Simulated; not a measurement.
# Al2BN: from a guess to a relaxed structure, part 2 of 3

Where does this trial cell of Al2BN go when cell and atoms are let free?

DFT PBE, scalar-relativistic, plane waves, PAW. Earlier steps stand in the parts before.

### 4 Coarse relaxation

File input.yaml:

```yaml
crystal:
  lattice:
    - [2.64208632, 0.0, 0.0]
    - [0.0, 2.64208632, 0.0]
    - [0.0, 0.0, 6.84036713]
  atoms:
    - { symbol: Al, position: [0.5, 0.5, 0.239103] }
    - { symbol: Al, position: [0.5, 0.5, 0.760897] }
    - { symbol: B, position: [0.0, 0.0, 0.5] }
    - { symbol: "N", position: [0.0, 0.0, 0.0] }
basis:
  ecutwfc: 420
kpoints:
  mp_grid: { grid: [6, 6, 4] }
hamiltonian:
  xc: pbe
scf:
  occupations: { method: gaussian, width: 0.1 }
  lower_state_search: "off"
output:
  forces: true
  stress: true
  eigenvalues: true
relax:
  adjacent_minimum: "off"
  f_tol: 0.04
  max_steps: 70
  cell: { stress_tol: 0.4 }
```

Command:

```bash
$ dft run input.yaml --threads 1 --pin off --max-ram 2560MiB --backend cpu --events-out ev --progress --plain --runs-dir out
```

The log of the run:

```text
Warning: RAYON_NUM_THREADS=1 ignored (pool sized by the plan → 1); use --threads N
Engine: dft, aarch64-unknown-linux-gnu
Pseudopotentials: kind: paw
Pseudopotential: Al, paw, valence charge 3, recommended cutoff 420 eV (normal), Al.paw
Pseudopotential: B, paw, valence charge 3, recommended cutoff 420 eV (normal), B.paw
Pseudopotential: N, paw, valence charge 5, recommended cutoff 420 eV (normal), N.paw
Functional definition: PBE
  parameter kappa = 0.804
  parameter beta = 0.06672455060314922
  exchange = pbe_x(kappa = kappa, mu = beta*pi^2/3)
  correlation = pbe_c(beta = beta)
Crystal: 4 atoms, lattice volume = 47.750 Å³
Basis set: ecut = 420 eV, 931 PW (Γ), exchange–correlation on 36×36×96 points (8 copies of the dense FFT grid, shifted against one another)
Bands: 11, of which v1, the nominal top of the filled ones, is band 7 counted from 1 (6 counted from 0)
Symmetry: 16 space group operations
Space group: P4/mmm (ITA 123), of the structure as read, at distance tolerance 3.6e-5 Å
k-points: 30 of 144
Non-local potential: Al, projectors of the file, l = 0: 2, l = 1: 2, l = 2: 1
Non-local potential: B, projectors of the file, l = 0: 2, l = 1: 2, l = 2: 1
Non-local potential: N, projectors of the file, l = 0: 2, l = 1: 2, l = 2: 1
PAW form: soft (Blöchl's): semilocal exchange-correlation on the pseudo side does not see the compensation charge
PAW one-centre angular grid: Al, 110 points (default); XC on 64 Gauss nodes
PAW one-centre angular grid: B, 110 points (default); XC on 64 Gauss nodes
PAW one-centre angular grid: N, 110 points (default); XC on 64 Gauss nodes
Initial density: superposition of atomic densities (neutral atoms: chi_scale 0, normalization atom), corrected by the library's trained network
Initial wavefunctions: pseudopotential atomic-orbital guess
Functional: x = pbe(κ = 0.804, μ = 0.2195149727645171), c = pbe(β = 0.06672455060314922)
SCF iter   1: F=—  HF=-1611.159905 eV  |F-HF|=—  |Δ(HF+E_count)|=         —  Δρ=5.41e-3  dr2=2.89e-2  ethr=1.77e-3  ⟨swp⟩=5.7  Hψ=2148  notcnv=0
preconditioner: auto → none  [metal: Δε(μ)=0.016 eV  Ē_g=8.488 eV  σ=0.100 eV  W_gap=0.09  n_scr=4 (ndim 8)  ℏωp=20.1 eV  f_vac=0.000  D(μ)=2.39/eV (n_scr^D=26)  sad-step TF]
SCF iter   2: F=—  HF=-1611.158491 eV  |F-HF|=—  |Δ(HF+E_count)|=   1.41e-3  Δρ=3.83e-3  dr2=1.57e-2  ethr=2.06e-4  ⟨swp⟩=1.0  Hψ=570  notcnv=0
SCF iter   3: F=—  HF=-1611.157153 eV  |F-HF|=—  |Δ(HF+E_count)|=   1.34e-3  Δρ=2.88e-4  dr2=2.09e-5  ethr=1.12e-4  ⟨swp⟩=1.1  Hψ=339  notcnv=0
SCF iter   4: F=—  HF=-1611.157184 eV  |F-HF|=—  |Δ(HF+E_count)|=   3.16e-5  Δρ=1.29e-4  dr2=1.60e-5  ethr=1.49e-7  ⟨swp⟩=2.2  Hψ=537  notcnv=0
SCF iter   5: F=—  HF=-1611.157185 eV  |F-HF|=—  |Δ(HF+E_count)|=   3.40e-7  Δρ=3.08e-5  dr2=6.34e-7  ethr=1.14e-7  ⟨swp⟩=1.0  Hψ=326  notcnv=0
SCF iter   6: F=—  HF=-1611.157185 eV  |F-HF|=—  |Δ(HF+E_count)|=   2.64e-8  Δρ=1.31e-5  dr2=2.75e-7  ethr=7.14e-10  ⟨swp⟩=5.1  Hψ=1527  notcnv=0
SCF iter   7: F=-1611.157185 eV  HF=-1611.157185 eV  |F-HF|=2.56e-8  |Δ(HF+E_count)|=   9.74e-9  Δρ=4.73e-6  dr2=2.89e-8  ethr=7.14e-10  ⟨swp⟩=2.2  Hψ=996  notcnv=0
SCF 1 converged in 7 iterations: F = -1611.157185 eV  dr2 = 2.89e-8
relax step   1: F+E_penalty+E_count = -1611.15718466 eV  Δ(F+E_penalty+E_count) = +0.000e0 eV  max|allowed force component| = 1.178e0 eV/Å  Δτ_max = 0.0000 Å  P = -16.104 GPa  Ω = 47.750 Å³  (7 SCF iters, dr2 threshold 1.00e-7 eV, accepted)
Crystal: 4 atoms, lattice volume = 45.406 Å³
Basis set: ecut = 420 eV, 889 PW (Γ), exchange–correlation on 36×36×96 points (8 copies of the dense FFT grid, shifted against one another)
Initial density: handed on by an earlier stage of this run
Initial wavefunctions: those handed on with the density
SCF iter   1: F=—  HF=-1611.893944 eV  |F-HF|=—  |Δ(HF+E_count)|=         —  Δρ=2.79e-2  dr2=6.61e-1  ethr=3.10e-3  ⟨swp⟩=5.1  Hψ=1960  notcnv=0
preconditioner: auto → none  [metal: Δε(μ)=0.091 eV  Ē_g=9.006 eV  σ=0.100 eV  W_gap=0.45  n_scr=4 (ndim 8)  ℏωp=20.6 eV  f_vac=0.000  D(μ)=2.16/eV (n_scr^D=18)]
SCF iter   2: F=—  HF=-1611.846406 eV  |F-HF|=—  |Δ(HF+E_count)|=   4.75e-2  Δρ=7.30e-3  dr2=3.27e-2  ethr=3.10e-3  ⟨swp⟩=1.0  Hψ=570  notcnv=0
SCF iter   3: F=—  HF=-1611.842249 eV  |F-HF|=—  |Δ(HF+E_count)|=   4.16e-3  Δρ=2.94e-3  dr2=1.21e-2  ethr=2.34e-4  ⟨swp⟩=2.1  Hψ=514  notcnv=0  defer=1
SCF iter   4: F=—  HF=-1611.841320 eV  |F-HF|=—  |Δ(HF+E_count)|=   9.29e-4  Δρ=9.18e-4  dr2=5.72e-4  ethr=8.67e-5  ⟨swp⟩=1.0  Hψ=324  notcnv=0  defer=1
SCF iter   5: F=—  HF=-1611.841264 eV  |F-HF|=—  |Δ(HF+E_count)|=   5.59e-5  Δρ=1.46e-4  dr2=8.32e-6  ethr=4.08e-6  ⟨swp⟩=1.6  Hψ=391  notcnv=0  defer=1
SCF iter   6: F=—  HF=-1611.841303 eV  |F-HF|=—  |Δ(HF+E_count)|=   3.84e-5  Δρ=2.60e-5  dr2=2.08e-7  ethr=2.86e-9  ⟨swp⟩=4.0  Hψ=1433  notcnv=0
SCF iter   7: F=-1611.841303 eV  HF=-1611.841303 eV  |F-HF|=3.09e-9  |Δ(HF+E_count)|=   1.29e-7  Δρ=3.02e-6  dr2=4.62e-9  ethr=1.48e-9  ⟨swp⟩=1.6  Hψ=1008  notcnv=0
SCF 2 converged in 7 iterations: F = -1611.841303 eV  dr2 = 4.62e-9
relax step   2: F+E_penalty+E_count = -1611.84130282 eV  Δ(F+E_penalty+E_count) = -6.841e-1 eV  max|allowed force component| = 1.066e0 eV/Å  Δτ_max = 0.0490 Å  P = -14.182 GPa  Ω = 45.406 Å³  energy of the carried Pulay correction = +4.234e-3 eV  (7 SCF iters, dr2 threshold 4.00e-7 eV, accepted)
Crystal: 4 atoms, lattice volume = 42.584 Å³
Basis set: ecut = 420 eV, 833 PW (Γ), exchange–correlation on 36×36×96 points (8 copies of the dense FFT grid, shifted against one another)
SCF iter   1: F=—  HF=-1612.529709 eV  |F-HF|=—  |Δ(HF+E_count)|=         —  Δρ=2.89e-2  dr2=6.33e-1  ethr=3.10e-3  ⟨swp⟩=5.2  Hψ=1976  notcnv=0
preconditioner: auto → none  [insulator: Δε(μ)=0.146 eV  Ē_g=9.619 eV  σ=0.100 eV  W_gap=0.67  n_scr=4 (ndim 8)  ℏωp=21.3 eV  f_vac=0.000  D(μ)=0.40/eV (n_scr^D=2)  ε∞_Penn≈5.9]
SCF iter   2: F=—  HF=-1612.430356 eV  |F-HF|=—  |Δ(HF+E_count)|=   9.94e-2  Δρ=6.82e-3  dr2=5.51e-2  ethr=3.10e-3  ⟨swp⟩=1.9  Hψ=620  notcnv=0  defer=6
SCF iter   3: F=—  HF=-1612.424314 eV  |F-HF|=—  |Δ(HF+E_count)|=   6.04e-3  Δρ=2.12e-3  dr2=3.32e-3  ethr=3.93e-4  ⟨swp⟩=1.5  Hψ=375  notcnv=0  defer=8
SCF iter   4: F=—  HF=-1612.423815 eV  |F-HF|=—  |Δ(HF+E_count)|=   4.99e-4  Δρ=7.54e-4  dr2=2.53e-4  ethr=2.37e-5  ⟨swp⟩=1.5  Hψ=363  notcnv=0  defer=8
SCF iter   5: F=—  HF=-1612.423873 eV  |F-HF|=—  |Δ(HF+E_count)|=   5.82e-5  Δρ=1.64e-4  dr2=6.47e-6  ethr=1.81e-6  ⟨swp⟩=1.9  Hψ=418  notcnv=0  defer=8
SCF iter   6: F=-1612.423873 eV  HF=-1612.423873 eV  |F-HF|=5.94e-9  |Δ(HF+E_count)|=   9.26e-8  Δρ=2.12e-5  dr2=1.12e-7  ethr=2.86e-9  ⟨swp⟩=6.2  Hψ=1701  notcnv=0
SCF 3 converged in 6 iterations: F = -1612.423873 eV  dr2 = 1.12e-7
relax step   3: F+E_penalty+E_count = -1612.42387330 eV  Δ(F+E_penalty+E_count) = -5.826e-1 eV  max|allowed force component| = 8.740e-1 eV/Å  Δτ_max = 0.0638 Å  P = -9.494 GPa  Ω = 42.584 Å³  energy of the carried Pulay correction = +9.624e-3 eV  (6 SCF iters, dr2 threshold 4.00e-7 eV, accepted)
Crystal: 4 atoms, lattice volume = 40.252 Å³
Basis set: ecut = 420 eV, 799 PW (Γ), exchange–correlation on 36×36×96 points (8 copies of the dense FFT grid, shifted against one another)
iter 1 solved again at ethr=4.72e-4 eV; its pass at ethr=3.10e-3 eV (dr2=6.60e-2 eV) is discarded
SCF iter   1: F=—  HF=-1612.659068 eV  |F-HF|=—  |Δ(HF+E_count)|=         —  Δρ=1.22e-2  dr2=6.67e-2  ethr=4.72e-4  ⟨swp⟩=1.0  Hψ=2582  notcnv=0
preconditioner: auto → none  [metal: Δε(μ)=0.167 eV  Ē_g=10.034 eV  σ=0.100 eV  W_gap=0.50  n_scr=4 (ndim 8)  ℏωp=21.9 eV  f_vac=0.000  D(μ)=0.38/eV (n_scr^D=2)]
SCF iter   2: F=—  HF=-1612.642706 eV  |F-HF|=—  |Δ(HF+E_count)|=   1.64e-2  Δρ=2.63e-3  dr2=3.43e-3  ethr=4.72e-4  ⟨swp⟩=2.3  Hψ=571  notcnv=0
SCF iter   3: F=—  HF=-1612.641874 eV  |F-HF|=—  |Δ(HF+E_count)|=   8.33e-4  Δρ=8.22e-4  dr2=1.54e-4  ethr=2.45e-5  ⟨swp⟩=2.4  Hψ=485  notcnv=0
SCF iter   4: F=—  HF=-1612.641928 eV  |F-HF|=—  |Δ(HF+E_count)|=   5.43e-5  Δρ=1.76e-4  dr2=1.41e-5  ethr=1.10e-6  ⟨swp⟩=2.5  Hψ=529  notcnv=0
iter 5 did not close the SCF: its close was put off for the readings that it lacked (scf_convergence_deferred on its scf_iter line)
SCF iter   5: F=-1612.641926 eV  HF=-1612.641926 eV  |F-HF|=4.32e-8  |Δ(HF+E_count)|=   2.28e-6  Δρ=2.28e-5  dr2=9.54e-8  ethr=1.00e-7  ⟨swp⟩=2.0  Hψ=406  notcnv=0
SCF iter   6: F=-1612.641926 eV  HF=-1612.641926 eV  |F-HF|=1.29e-9  |Δ(HF+E_count)|=   5.90e-8  Δρ=3.58e-6  dr2=1.85e-9  ethr=6.82e-10  ⟨swp⟩=1.8  Hψ=1099  notcnv=0
SCF 4 converged in 6 iterations: F = -1612.641926 eV  dr2 = 1.85e-9
relax step   4: F+E_penalty+E_count = -1612.64192563 eV  Δ(F+E_penalty+E_count) = -2.181e-1 eV  max|allowed force component| = 8.907e-1 eV/Å  Δτ_max = 0.0695 Å  P = -1.307 GPa  Ω = 40.252 Å³  energy of the carried Pulay correction = +1.434e-2 eV  (6 SCF iters, dr2 threshold 4.00e-7 eV, accepted)
Crystal: 4 atoms, lattice volume = 39.319 Å³
Basis set: ecut = 420 eV, 791 PW (Γ), exchange–correlation on 36×36×96 points (8 copies of the dense FFT grid, shifted against one another)
iter 1 solved again at ethr=1.59e-4 eV; its pass at ethr=3.10e-3 eV (dr2=2.23e-2 eV) is discarded
SCF iter   1: F=—  HF=-1612.666084 eV  |F-HF|=—  |Δ(HF+E_count)|=         —  Δρ=6.16e-3  dr2=2.27e-2  ethr=1.59e-4  ⟨swp⟩=1.0  Hψ=2456  notcnv=0
preconditioner: auto → none  [metal: Δε(μ)=0.027 eV  Ē_g=10.019 eV  σ=0.100 eV  W_gap=0.15  n_scr=4 (ndim 8)  ℏωp=22.2 eV  f_vac=0.000  D(μ)=1.33/eV (n_scr^D=8)]
SCF iter   2: F=—  HF=-1612.661649 eV  |F-HF|=—  |Δ(HF+E_count)|=   4.43e-3  Δρ=2.00e-3  dr2=9.38e-4  ethr=1.59e-4  ⟨swp⟩=1.7  Hψ=406  notcnv=0
SCF iter   3: F=—  HF=-1612.661438 eV  |F-HF|=—  |Δ(HF+E_count)|=   2.12e-4  Δρ=5.38e-4  dr2=1.07e-4  ethr=6.70e-6  ⟨swp⟩=2.6  Hψ=512  notcnv=0
SCF iter   4: F=—  HF=-1612.661534 eV  |F-HF|=—  |Δ(HF+E_count)|=   9.67e-5  Δρ=1.31e-4  dr2=2.14e-6  ethr=7.61e-7  ⟨swp⟩=1.2  Hψ=346  notcnv=0
iter 5 did not close the SCF: its close was put off for the readings that it lacked (scf_convergence_deferred on its scf_iter line)
SCF iter   5: F=-1612.661534 eV  HF=-1612.661535 eV  |F-HF|=4.33e-8  |Δ(HF+E_count)|=   3.45e-7  Δρ=1.22e-5  dr2=6.87e-8  ethr=1.53e-8  ⟨swp⟩=2.4  Hψ=532  notcnv=0
SCF iter   6: F=-1612.661535 eV  HF=-1612.661535 eV  |F-HF|=2.45e-10  |Δ(HF+E_count)|=  9.77e-10  Δρ=1.59e-6  dr2=7.09e-10  ethr=4.91e-10  ⟨swp⟩=2.2  Hψ=1060  notcnv=0
SCF 5 converged in 6 iterations: F = -1612.661535 eV  dr2 = 7.09e-10
relax step   5: F+E_penalty+E_count = -1612.66153452 eV  Δ(F+E_penalty+E_count) = -1.961e-2 eV  max|allowed force component| = 5.218e-1 eV/Å  Δτ_max = 0.0587 Å  P = +1.333 GPa  Ω = 39.319 Å³  energy of the carried Pulay correction = +1.630e-2 eV  (6 SCF iters, dr2 threshold 4.00e-7 eV, accepted)
Crystal: 4 atoms, lattice volume = 39.765 Å³
iter 1 solved again at ethr=4.24e-5 eV; its pass at ethr=3.10e-3 eV (dr2=5.93e-3 eV) is discarded
SCF iter   1: F=—  HF=-1612.676321 eV  |F-HF|=—  |Δ(HF+E_count)|=         —  Δρ=2.79e-3  dr2=6.02e-3  ethr=4.24e-5  ⟨swp⟩=1.0  Hψ=2219  notcnv=0
preconditioner: auto → none  [metal: Δε(μ)=0.125 eV  Ē_g=10.000 eV  σ=0.100 eV  W_gap=0.48  n_scr=4 (ndim 8)  ℏωp=22.0 eV  f_vac=0.000  D(μ)=0.49/eV (n_scr^D=2)]
SCF iter   2: F=—  HF=-1612.674871 eV  |F-HF|=—  |Δ(HF+E_count)|=   1.45e-3  Δρ=5.27e-4  dr2=8.64e-5  ethr=4.24e-5  ⟨swp⟩=2.0  Hψ=405  notcnv=0
SCF iter   3: F=—  HF=-1612.674948 eV  |F-HF|=—  |Δ(HF+E_count)|=   7.71e-5  Δρ=1.93e-4  dr2=7.84e-6  ethr=6.17e-7  ⟨swp⟩=2.4  Hψ=479  notcnv=0
iter 4 did not close the SCF: its close was put off for the readings that it lacked (scf_convergence_deferred on its scf_iter line)
SCF iter   4: F=-1612.674946 eV  HF=-1612.674946 eV  |F-HF|=2.88e-8  |Δ(HF+E_count)|=   1.86e-6  Δρ=3.14e-5  dr2=1.74e-7  ethr=5.60e-8  ⟨swp⟩=2.0  Hψ=445  notcnv=0
iter 5 did not close the SCF: its close was put off for the readings that it lacked (scf_convergence_deferred on its scf_iter line)
SCF iter   5: F=-1612.674946 eV  HF=-1612.674946 eV  |F-HF|=4.81e-10  |Δ(HF+E_count)|=   5.90e-9  Δρ=3.73e-6  dr2=3.31e-9  ethr=1.24e-9  ⟨swp⟩=2.4  Hψ=535  notcnv=0
SCF iter   6: F=-1612.674946 eV  HF=-1612.674946 eV  |F-HF|=2.80e-11  |Δ(HF+E_count)|=  6.33e-10  Δρ=6.08e-7  dr2=7.56e-11  ethr=2.37e-11  ⟨swp⟩=1.1  Hψ=1005  notcnv=0
SCF 6 converged in 6 iterations: F = -1612.674946 eV  dr2 = 7.56e-11
relax step   6: F+E_penalty+E_count = -1612.67494603 eV  Δ(F+E_penalty+E_count) = -1.341e-2 eV  max|allowed force component| = 6.855e-2 eV/Å  Δτ_max = 0.0238 Å  P = -0.239 GPa  Ω = 39.765 Å³  energy of the carried Pulay correction = +1.536e-2 eV  (6 SCF iters, dr2 threshold 4.00e-7 eV, accepted)
Crystal: 4 atoms, lattice volume = 39.721 Å³
iter 1 solved again at ethr=2.52e-7 eV; its pass at ethr=3.10e-3 eV (dr2=3.53e-5 eV) is discarded
SCF iter   1: F=—  HF=-1612.675156 eV  |F-HF|=—  |Δ(HF+E_count)|=         —  Δρ=3.45e-4  dr2=3.67e-5  ethr=2.52e-7  ⟨swp⟩=1.3  Hψ=2119  notcnv=0
preconditioner: auto → none  [metal: Δε(μ)=0.121 eV  Ē_g=10.004 eV  σ=0.100 eV  W_gap=0.50  n_scr=4 (ndim 8)  ℏωp=22.0 eV  f_vac=0.000  D(μ)=0.57/eV (n_scr^D=2)]
SCF iter   2: F=—  HF=-1612.675244 eV  |F-HF|=—  |Δ(HF+E_count)|=   8.89e-5  Δρ=1.04e-4  dr2=2.22e-6  ethr=2.52e-7  ⟨swp⟩=2.5  Hψ=508  notcnv=0
iter 3 did not close the SCF: its close was put off for the readings that it lacked (scf_convergence_deferred on its scf_iter line)
SCF iter   3: F=-1612.675244 eV  HF=-1612.675244 eV  |F-HF|=8.03e-9  |Δ(HF+E_count)|=   4.15e-7  Δρ=2.58e-5  dr2=8.59e-8  ethr=1.59e-8  ⟨swp⟩=2.3  Hψ=508  notcnv=0
iter 4 did not close the SCF: its close was put off for the readings that it lacked (scf_convergence_deferred on its scf_iter line)
SCF iter   4: F=-1612.675244 eV  HF=-1612.675244 eV  |F-HF|=5.84e-9  |Δ(HF+E_count)|=   2.52e-9  Δρ=3.38e-6  dr2=7.49e-9  ethr=6.13e-10  ⟨swp⟩=1.9  Hψ=476  notcnv=0
iter 5 did not close the SCF: its close was put off for the readings that it lacked (scf_convergence_deferred on its scf_iter line)
SCF iter   5: F=-1612.675244 eV  HF=-1612.675244 eV  |F-HF|=1.32e-11  |Δ(HF+E_count)|=   1.39e-9  Δρ=5.10e-7  dr2=4.15e-11  ethr=5.35e-11  ⟨swp⟩=2.0  Hψ=406  notcnv=0
SCF iter   6: F=-1612.675244 eV  HF=-1612.675244 eV  |F-HF|=4.55e-13  |Δ(HF+E_count)|=  1.96e-11  Δρ=4.35e-8  dr2=2.89e-13  ethr=1.00e-12  ⟨swp⟩=1.0  Hψ=807  notcnv=0
SCF 7 converged in 6 iterations: F = -1612.675244 eV  dr2 = 2.89e-13
relax step   7: F+E_penalty+E_count = -1612.67524408 eV  Δ(F+E_penalty+E_count) = -2.981e-4 eV  max|allowed force component| = 5.512e-3 eV/Å  Δτ_max = 0.0029 Å  P = -0.024 GPa  Ω = 39.721 Å³  energy of the carried Pulay correction = +1.545e-2 eV  (6 SCF iters, dr2 threshold 4.00e-7 eV, accepted)
Basis set: ecut = 420 eV, 791 PW (Γ), exchange–correlation on 36×36×80 points (8 copies of the dense FFT grid, shifted against one another)
Initial wavefunctions: pseudopotential atomic-orbital guess (no wavefunctions were taken with the density)
iter 1 solved again at ethr=6.99e-8 eV; its pass at ethr=3.10e-3 eV (dr2=9.79e-6 eV) is discarded
SCF iter   1: F=—  HF=-1612.670171 eV  |F-HF|=—  |Δ(HF+E_count)|=         —  Δρ=3.51e-4  dr2=6.22e-6  ethr=6.99e-8  ⟨swp⟩=3.1  Hψ=3064  notcnv=0
preconditioner: auto → none  [insulator: Δε(μ)=0.121 eV  Ē_g=10.003 eV  σ=0.100 eV  W_gap=0.50  n_scr=4 (ndim 8)  ℏωp=22.0 eV  f_vac=0.000  D(μ)=0.58/eV (n_scr^D=2)  ε∞_Penn≈5.9]
SCF iter   2: F=—  HF=-1612.670265 eV  |F-HF|=—  |Δ(HF+E_count)|=   9.38e-5  Δρ=1.70e-4  dr2=1.18e-6  ethr=4.45e-8  ⟨swp⟩=2.5  Hψ=518  notcnv=0
SCF iter   3: F=—  HF=-1612.670271 eV  |F-HF|=—  |Δ(HF+E_count)|=   5.90e-6  Δρ=1.99e-5  dr2=3.23e-8  ethr=8.46e-9  ⟨swp⟩=2.0  Hψ=534  notcnv=0
iter 4 did not close the SCF: its close was put off for the readings that it lacked (scf_convergence_deferred on its scf_iter line)
SCF iter   4: F=-1612.670271 eV  HF=-1612.670271 eV  |F-HF|=1.42e-10  |Δ(HF+E_count)|=   8.74e-8  Δρ=2.82e-6  dr2=2.11e-9  ethr=2.31e-10  ⟨swp⟩=2.0  Hψ=540  notcnv=0
iter 5 did not close the SCF: its close was put off for the readings that it lacked (scf_convergence_deferred on its scf_iter line)
SCF iter   5: F=-1612.670271 eV  HF=-1612.670271 eV  |F-HF|=2.41e-11  |Δ(HF+E_count)|=  7.66e-10  Δρ=7.48e-7  dr2=1.02e-10  ethr=1.51e-11  ⟨swp⟩=2.2  Hψ=421  notcnv=0
SCF iter   6: F=-1612.670271 eV  HF=-1612.670271 eV  |F-HF|=9.09e-13  |Δ(HF+E_count)|=  4.89e-11  Δρ=1.43e-7  dr2=3.74e-12  ethr=1.00e-12  ⟨swp⟩=1.4  Hψ=989  notcnv=0
SCF 8 converged in 6 iterations: F = -1612.670271 eV  dr2 = 3.74e-12
relax step   8: F+E_penalty+E_count = -1612.67027070 eV  Δ(F+E_penalty+E_count) = +4.973e-3 eV  max|allowed force component| = 4.527e-3 eV/Å  Δτ_max = 0.0000 Å  P = -0.282 GPa  Ω = 39.721 Å³  stress off target by 2.87e-1 GPa  SCF on the basis re-selected at this cell (its energy is not comparable with the rows above)  (6 SCF iters)
basis re-selected at this cell: Δ(F+E_penalty+E_count) = +4.973e-3 eV, ΔP = -0.258 GPa vs the last step (what re-selecting the basis moved, of the pressure what is left beyond the Pulay correction that the steps carried, after the strain that the cell walked since its last selection, with what the two solves' SCF thresholds leave and, on support functions, any second-order correction that the steps lacked; it is no measure of the basis error at this ecutwfc). The dense FFT grid was sized anew with the basis: this SCF ran on 18×18×40 points, the steps before it on 18×18×48, so part of this shift can come from that change (see relax.cell in the input reference). This SCF's stress stands 2.87e-1 GPa from its target on what of the cell is left free (relax.cell.stress_tol is 4.00e-1 GPa) and its largest allowed force component is 4.53e-3 eV/Å (relax.f_tol is 4.00e-2 eV/Å): within both
SCF converged after 6 iterations
Free energy (F): -1612.670271 eV
Harris-Foulkes:  -1612.670271 eV  (|F-HF|=9.09e-13)
Internal energy: -1612.667386 eV  (E = F + TS)
E sigma→0 (E₀):  -1612.668828 eV
Entropy (-TS):   -0.002885 eV (-0.721 meV/atom)
Fermi energy:    10.804545 eV
--- Per-component energies (eV) ---
  E_band       = 59.682250
  E_kinetic    = 224.859445
  E_local      = -237.012730  (includes V_loc(G=0)·N_el)
  E_nonlocal   = 77.995561
  E_hartree    = 98.128627
  E_xc         = -172.933317
  E_vxc        = -174.279054  (∫ρ·V_xc dr)
  E_paw        = -1139.628210  (= ΣΔE_a)
  E_vpaw       = -28.138315  (= ΣTr[D̂ρ^β])
  E_aug_tail   = 0.000089  (compensation charges beyond the density's cutoff)
  E_ewald      = -464.076851
  E_smearing   = -0.002885  (= −TS)
  E_closure    = -0.000000  (closes the sum)
  Σ components = -1612.670271   (vs F -1612.670271, Δ=0.00e0)
--- Forces (eV/Å), atoms counted from 1 ---
  atom   1  Al     0.00000000     0.00000000     0.00452710
  atom   2  Al     0.00000000     0.00000000    -0.00452710
  atom   3  B     -0.00000000     0.00000000     0.00000000
  atom   4  N      0.00000000    -0.00000000     0.00000000
  max |Σ_I F_I| component: 8.67e-19 eV/Å
--- Stress (GPa, compression-positive) ---
       -0.287373       0.000000       0.000000
        0.000000      -0.287373       0.000000
        0.000000       0.000000      -0.272704
  P = ⅓ Tr σ = -0.2825 GPa (-2.825 kbar)
--- Band table (eV; the first three rows and the last of 30) ---
  k-point 0: bands = ["-6.8168", "-0.8498", "0.6388", "8.6332", "9.4144", "9.4144", "11.9274", "14.6786", "14.6786", "15.2505", "17.2191"]
  k-point 1: bands = ["-6.7830", "-1.5425", "1.9487", "6.8544", "9.4217", "9.4217", "13.1695", "14.6194", "14.6194", "15.6981", "17.4319"]
  k-point 2: bands = ["-6.7478", "-1.9461", "4.0495", "4.4382", "9.4290", "9.4290", "13.7672", "14.5621", "14.5621", "16.4425", "17.8057"]
  k-point 29: bands = ["-2.3301", "4.1336", "4.1336", "6.1249", "6.9620", "6.9620", "9.8657", "10.0781", "11.2425", "11.3572", "14.2229"]
--- Relaxed structure (7 steps of the walk, 7 accepted, 1 SCFs on fresh bases) ---
  F+E_penalty+E_count = -1612.67027070 eV   max|allowed force component| = 4.527e-3 eV/Å   (the final SCF, on the basis selected at the relaxed cell)
  cell:  # Å, volume = 39.7208 Å³
    - [2.607818691335025, -7.889549574237891e-35, 0.0]
    - [-7.100594616814103e-34, 2.607818691335025, 0.0]
    - [0.0, 0.0, 5.840673861838352]
  atoms:
    - { symbol: Al, position: [0.5, 0.5, 0.2171213126157406] }
    - { symbol: Al, position: [0.5, 0.5, 0.7828786873842594] }
    - { symbol: B, position: [1.9419493237711933e-34, 1.3239451292641424e-35, 0.5] }
    - { symbol: N, position: [-8.058235463742634e-35, -4.1254410522059174e-36, 0.0] }
```

It took 11 s on 1 thread of Arm Neoverse V1, shared host; peak memory 0.3 GiB.

The steps of the relaxation:

```csv
step,energy from step 1 (eV/cell),largest force component (eV/Å),pressure (GPa),volume (Å³)
1,0.0000,1.1775,-16.10,47.75
2,-0.6841,1.0660,-14.18,45.41
3,-1.2667,0.8740,-9.49,42.58
4,-1.4847,0.8907,-1.31,40.25
5,-1.5043,0.5218,1.33,39.32
6,-1.5178,0.0686,-0.24,39.76
7,-1.5181,0.0055,-0.02,39.72
8,-1.5131,0.0045,-0.28,39.72
```

Step 1 is the start. Step 8 repeats the geometry before it on a plane-wave basis chosen anew for that cell, so its energy need not be comparable with the rows above.

|  | before | after | change |
| --- | --- | --- | --- |
| a (Å) | 2.642 | 2.608 | -1.3 % |
| b (Å) | 2.642 | 2.608 | -1.3 % |
| c (Å) | 6.840 | 5.841 | -14.6 % |
| volume (Å³/atom) | 11.94 | 9.93 | -16.8 % |
| shortest distance (Å) | 2.483 | 2.238 | -9.9 % |
| space group (0.01 Å) | P4/mmm | P4/mmm | same |

Forces and stress were held to the start's 16 operations: a distortion of lower symmetry was not tested.

(Part 2 of 3 ends here.)
